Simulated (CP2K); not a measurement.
**quartet C2H3F2Si: levels of theory compared**

We compute a comparison of 3 runs (UB3LYP/6-31G*, AM1, PM6) of quartet C2H3F2Si. 

Program for the calculation: CP2K 2026.2.

4 further runs of the same task are left out: 1 that didn't finish, 3 set aside as unsound or not needed. Runs told in other sessions of the task aren't counted.

## Step 1: The system as given

The species is C2H3F2Si (8 atoms), meant as a quartet with charge 0. As SMILES of the parent species, `[H]/[C]=C\[SiH](F)F`. Geometry: relaxed at PBE0-D4/def2-TZVP. This is one conformer, not always the lowest. That shape belongs to the parent species and isn't relaxed for this state.

Bond lengths: C1–C2 1.305 Å, C2–Si3 1.846 Å, Si3–F4 1.588 Å, Si3–F5 1.588 Å, C1–H6 1.082 Å, C2–H7 1.091 Å, Si3–H8 1.473 Å. Angles: C1–C2–Si3 118.6°, C2–Si3–F4 110.3°, C2–Si3–F5 110.3°, F4–Si3–F5 106.1°, C1–C2–H7 120.9°, Si3–C2–H7 120.5°, C2–C1–H6 137.0°, C2–Si3–H8 112.0°, F4–Si3–H8 109.0°, F5–Si3–H8 108.9°.

## Step 2: The energy at UB3LYP/6-31G(d) (spherical functions) (run 1)

The input, molecule.xyz:

```xyz
8

C      0.855200     0.475100     1.494400
C      0.948700     0.119800     0.241900
Si    -0.602400    -0.240700    -0.691900
F     -0.572000    -1.723000    -1.260300
F     -0.719900     0.713400    -1.955600
H      0.063700     0.635800     2.215100
H      1.921500     0.036900    -0.245900
H     -1.802600    -0.074200     0.146400
```

The input, gas.inp:

```
&GLOBAL
   PROJECT_NAME gas
   RUN_TYPE ENERGY
   PRINT_LEVEL MEDIUM
&END
&FORCE_EVAL
   METHOD QS
   &DFT
      BASIS_SET_FILE_NAME ./6_31gs.basis
      POTENTIAL_FILE_NAME POTENTIAL
      MULTIPLICITY 4
      SPIN_POLARIZED T
      &QS
         METHOD GAPW
         EPS_DEFAULT 1.0E-10
      &END
      &MGRID
         CUTOFF 280
         REL_CUTOFF 50
         NGRIDS 4
      &END
      &POISSON
         PERIODIC NONE
         POISSON_SOLVER MULTIPOLE
      &END
      &SCF
         SCF_GUESS ATOMIC
         EPS_SCF 1.0E-06
         MAX_SCF 60
         ADDED_MOS 3
         &DIAGONALIZATION
            ALGORITHM STANDARD
         &END
         &MIXING
            METHOD DIRECT_P_MIXING
            ALPHA 0.4
         &END
      &END
      &XC
         &XC_FUNCTIONAL
            &HYB_GGA_XC_B3LYP
            &END
         &END
         &HF
            FRACTION 0.2
            &SCREENING
               EPS_SCHWARZ 1.0E-10
            &END
            &MEMORY
               MAX_MEMORY 1050
            &END
         &END
      &END
      &PRINT
         &MOMENTS
            PERIODIC F
            REFERENCE COM
            MAX_MOMENT 1
         &END
         &MO ON
            ENERGIES T
            OCCUPATION_NUMBERS T
            NDIGITS 6
            &EACH
               QS_SCF 0
            &END
            ADD_LAST NUMERIC
         &END
         &LOWDIN ON
         &END
         &HIRSHFELD OFF
         &END
         &MO_MOLDEN ON
            NDIGITS 8
         &END
      &END
   &END
   &SUBSYS
      &CELL
         ABC 10.7 9.4 11.2
         PERIODIC NONE
      &END
      &TOPOLOGY
         COORD_FILE_NAME molecule.xyz
         COORD_FILE_FORMAT XYZ
         &CENTER_COORDINATES
         &END
      &END
      &KIND C
         BASIS_SET 6-31Gs
         POTENTIAL ALL
         LEBEDEV_GRID 194
         RADIAL_GRID 100
      &END
      &KIND Si
         BASIS_SET 6-31Gs
         POTENTIAL ALL
         LEBEDEV_GRID 194
         RADIAL_GRID 100
      &END
      &KIND F
         BASIS_SET 6-31Gs
         POTENTIAL ALL
         LEBEDEV_GRID 194
         RADIAL_GRID 100
      &END
      &KIND H
         BASIS_SET 6-31Gs
         POTENTIAL ALL
         LEBEDEV_GRID 194
         RADIAL_GRID 100
      &END
   &END
&END
```

On the command line:

```bash
$ OMP_NUM_THREADS=1 cp2k.psmp -i gas.inp > gas.out 2>&1
```

Standard output:

```text
CP2K| version string:                                       CP2K version 2026.2
[...]
 GLOBAL| Method name                                                        CP2K
[...]
 GLOBAL| Run type                                                         ENERGY
[...]
 DFT| Spin unrestricted (spin-polarized) Kohn-Sham calculation               UKS
 DFT| Multiplicity                                                             4
[...]
 DFT| Charge                                                                   0
[...]
 FUNCTIONAL| HYB_GGA_XC_B3LYP:
[...]
 QS| Method:                                                                GAPW
[...]
 QS| Density cutoff [a.u.]:                                                140.0
[...]
 QS| Relative density cutoff [a.u.]:                                        25.0
[...]
                             - Atoms:                                          8
[...]
                             - Spherical basis functions:                     80
[...]
 Number of electrons:                                                         25
[...]
     1 P_Mix/Diag. 0.40E+00    5.3     0.29123941      -567.8501325780 -5.68E+02
[...]
    15 DIIS/Diag.  0.11E-05    2.3     0.00000055      -567.0450633390 -5.57E-12
  *** SCF run converged in    15 steps ***
[...]
  Overlap energy of the core charge distribution:               0.00001041893931
  Self energy of the core charge distribution:               -397.24410172903447
  Core Hamiltonian energy:                                   -183.80450149108140
  Hartree energy:                                              98.84275030910965
  Exchange-correlation energy:                                -14.48493831094403
  Hartree-Fock Exchange energy:                               -10.43213363273609
[...]
 ENERGY| Total FORCE_EVAL ( QS ) energy [hartree]           -567.045063338980640
[...]
```

Wall time 38 s (1 thread of Arm Neoverse V2, shared host); peak memory 0.78 GiB.

## Step 3: The energy at AM1 (run 2)

The input, mol.inp:

```
&GLOBAL
   PROJECT_NAME mol
   RUN_TYPE ENERGY
   PRINT_LEVEL MEDIUM
&END GLOBAL
&FORCE_EVAL
   METHOD Quickstep
   &DFT
      CHARGE 0
      MULTIPLICITY 4
      UNRESTRICTED_KOHN_SHAM T
      &QS
         METHOD AM1
         EPS_DEFAULT 1.0E-10
         &SE
            &COULOMB
               CUTOFF [angstrom] 50
               RC_RANGE [angstrom] 0
            &END COULOMB
            &EXCHANGE
               CUTOFF [angstrom] 50
               RC_RANGE [angstrom] 0
            &END EXCHANGE
         &END SE
      &END QS
      &POISSON
         PERIODIC NONE
         POISSON_SOLVER ANALYTIC
      &END POISSON
      &SCF
         SCF_GUESS ATOMIC
         EPS_SCF 1.0E-07
         MAX_SCF 100
         &DIAGONALIZATION
            ALGORITHM STANDARD
         &END DIAGONALIZATION
         &MIXING
            METHOD DIRECT_P_MIXING
            ALPHA 0.4
         &END MIXING
      &END SCF
      &PRINT
         &MOMENTS
            PERIODIC F
            REFERENCE COM
            MAX_MOMENT 1
         &END MOMENTS
         &MO ON
            ENERGIES T
            OCCUPATION_NUMBERS T
            NDIGITS 6
            &EACH
               QS_SCF 0
            &END EACH
            ADD_LAST NUMERIC
         &END MO
         &HIRSHFELD OFF
         &END HIRSHFELD
      &END PRINT
   &END DFT
   &SUBSYS
      &CELL
         ABC [angstrom] 15.7 14.4 16.2
         PERIODIC NONE
      &END CELL
      &COORD
         UNIT bohr
         C      1.6160938     0.8978089     2.8240067
         C      1.7927832     0.2263892     0.4571247
         Si    -1.1383710    -0.4548571    -1.3075015
         F     -1.0809233    -3.2559981    -2.3816218
         F     -1.3604138     1.3481306    -3.6955484
         H      0.1203756     1.2014879     4.1859323
         H      3.6311087     0.0697309    -0.4646837
         H     -3.4064203    -0.1402177     0.2766559
      &END COORD
      &TOPOLOGY
         &CENTER_COORDINATES
         &END CENTER_COORDINATES
      &END TOPOLOGY
   &END SUBSYS
&END FORCE_EVAL
```

On the command line:

```bash
$ OMP_NUM_THREADS=1 cp2k.psmp -i mol.inp > mol.out 2>&1
```

Standard output:

```text
CP2K| version string:                                       CP2K version 2026.2
[...]
 GLOBAL| Method name                                                        CP2K
[...]
 GLOBAL| Run type                                                         ENERGY
[...]
                             - Atoms:                                          8
[...]
                             - Spherical basis functions:                     23
[...]
 Number of electrons:                                                         16
[...]
     1 P_Mix/Diag. 0.40E+00    0.0     0.47041200       -44.0643499185 -4.41E+01
[...]
    26 DIIS/Diag.  0.66E-07    0.0     0.00000007       -49.6249062164 -2.34E-13
  *** SCF run converged in    26 steps ***
  Core-core repulsion energy [eV]:                           1910.03394975463107
  Core Hamiltonian energy [eV]:                             -2255.41074190136760
  Two-electron integral energy [eV]:                        -2009.97115950639341
  Electronic energy [eV]:                                   -3260.39632165456442
  Total energy [eV]:                                        -1350.36237189993312
  Atomic reference energy [eV]:                              1347.34135912736565
  Heat of formation [kcal/mol]:                               -69.66621506220888
[...]
 SE_DIPOLE| Moment [Debye]          0.49859954      -0.18335746      -0.74945335
 SE_DIPOLE| Derivative [a.u.]       0.00000000       0.00000000       0.00000000
 ENERGY| Total FORCE_EVAL ( QS ) energy [hartree]            -49.624906216395075
[...]
```

It took 0.26 s on 1 thread of Arm Neoverse V2, shared host.

## Step 4: The energy at PM6 (run 3)

The input, molecule.pdb:

```
HETATM    1 C    MOL A   1       0.855   0.475   1.494  1.00  0.00           C
HETATM    2 C    MOL A   1       0.949   0.120   0.242  1.00  0.00           C
HETATM    3 Si   MOL A   1      -0.602  -0.241  -0.692  1.00  0.00          SI
HETATM    4 F    MOL A   1      -0.572  -1.723  -1.260  1.00  0.00           F
HETATM    5 F    MOL A   1      -0.720   0.713  -1.956  1.00  0.00           F
HETATM    6 H    MOL A   1       0.064   0.636   2.215  1.00  0.00           H
HETATM    7 H    MOL A   1       1.922   0.037  -0.246  1.00  0.00           H
HETATM    8 H    MOL A   1      -1.803  -0.074   0.146  1.00  0.00           H
END
```

The input, job.inp:

```
&GLOBAL
    PROJECT job
    RUN_TYPE ENERGY
    PRINT_LEVEL MEDIUM
&END
&FORCE_EVAL
    METHOD QS
    &DFT
        MULTIPLICITY 4
        SPIN_POLARIZED T
        ! Quickstep
        &QS
            METHOD PM6
            EPS_DEFAULT 1.0E-10
            &SE
                &COULOMB
                    CUTOFF [angstrom] 50
                    RC_RANGE [angstrom] 0
                &END
                &EXCHANGE
                    CUTOFF [angstrom] 50
                    RC_RANGE [angstrom] 0
                &END
            &END
        &END
        &POISSON
            PERIODIC NONE
            POISSON_SOLVER ANALYTIC
        &END
        ! self-consistent field
        &SCF
            SCF_GUESS ATOMIC
            EPS_SCF 1.0E-07
            MAX_SCF 30
            &OT
                MINIMIZER DIIS
                PRECONDITIONER FULL_ALL
            &END
            &OUTER_SCF
                EPS_SCF 1.0E-07
                MAX_SCF 5
            &END
        &END
        ! extra output
        &PRINT
            &MOMENTS
                PERIODIC F
                REFERENCE COM
                MAX_MOMENT 1
            &END
            &MO_CUBES
                NLUMO 1
                NHOMO -1
                WRITE_CUBE F
            &END
            &HIRSHFELD OFF
            &END
        &END
    &END
    ! structure
    &SUBSYS
        ! vacuum box
        &CELL
            ABC 11.7 10.4 12.2
            PERIODIC NONE
        &END
        &TOPOLOGY
            COORD_FILE_NAME molecule.pdb
            COORD_FILE_FORMAT PDB
            CONN_FILE_FORMAT OFF
            &CENTER_COORDINATES
            &END
        &END
    &END
&END
```

On the command line:

```bash
$ OMP_NUM_THREADS=1 cp2k.psmp job.inp > job.out
```

Standard output:

```text
CP2K| version string:                                       CP2K version 2026.2
[...]
 GLOBAL| Method name                                                        CP2K
[...]
 GLOBAL| Run type                                                         ENERGY
[...]
                             - Atoms:                                          8
[...]
                             - Spherical basis functions:                     28
[...]
 Number of electrons:                                                         16
[...]
     1 OT DIIS     0.15E+00    0.0     0.19079156       -42.5282112684 -4.25E+01
[...]
    10 OT DIIS     0.15E+00    0.0     0.00000010       -47.7773813629 -1.91E-12
  *** SCF run converged in    10 steps ***
  Core-core repulsion energy [eV]:                           1786.94429267088640
  Core Hamiltonian energy [eV]:                             -2167.41329573667781
  Two-electron integral energy [eV]:                        -1839.23932172223908
  Electronic energy [eV]:                                   -3087.03295659779678
  Total energy [eV]:                                        -1300.08866392691061
  Atomic reference energy [eV]:                              1296.82505162736516
  Heat of formation [kcal/mol]:                               -75.26069350133564
[...]
 SE_DIPOLE| Moment [Debye]          0.31810370      -0.23770633      -0.91371516
 SE_DIPOLE| Derivative [a.u.]       0.00000000       0.00000000       0.00000000
 *** WARNING in qs_scf_post_se.F:140 :: Printing of MO cube files not ***
 *** implemented for Semi-Empirical method.                           ***
 ENERGY| Total FORCE_EVAL ( QS ) energy [hartree]            -47.777381362898531
[...]
```

Wall time 0.68 s (1 thread of Arm Neoverse V2, shared host).

## Step 5: All runs side by side

```tsv
run	level	scheme	SCF convergence threshold	energy (Eh)	dipole moment (D)	HOMO energy (eV)	wall time
1	UB3LYP/6-31G* (spherical functions)	GAPW	1e-06	-567.045063	1.43	-3.72	38 s
2	AM1	–	1e-07	-49.624906	0.92	-8.56	0.26 s
3	PM6	–	1e-07	-47.777381	1.00	–	0.68 s
```

## Step 6: What came out

| quantity | value |
| --- | --- |
| run 3: total energy | -47.77738 Eh |
| run 3: dipole moment | 1.00 D |
| run 3: heat of formation | -75.3 kcal/mol |

In words: The dipole moment (its size) runs from 0.92 D (AM1) to 1.43 D (UB3LYP/6-31G*). The two ends differ in method and basis and Hamiltonian. Force-field and semi-empirical energies have zeros of their own, so their totals don't compare. All runs together took 39 s, the longest 38 s.
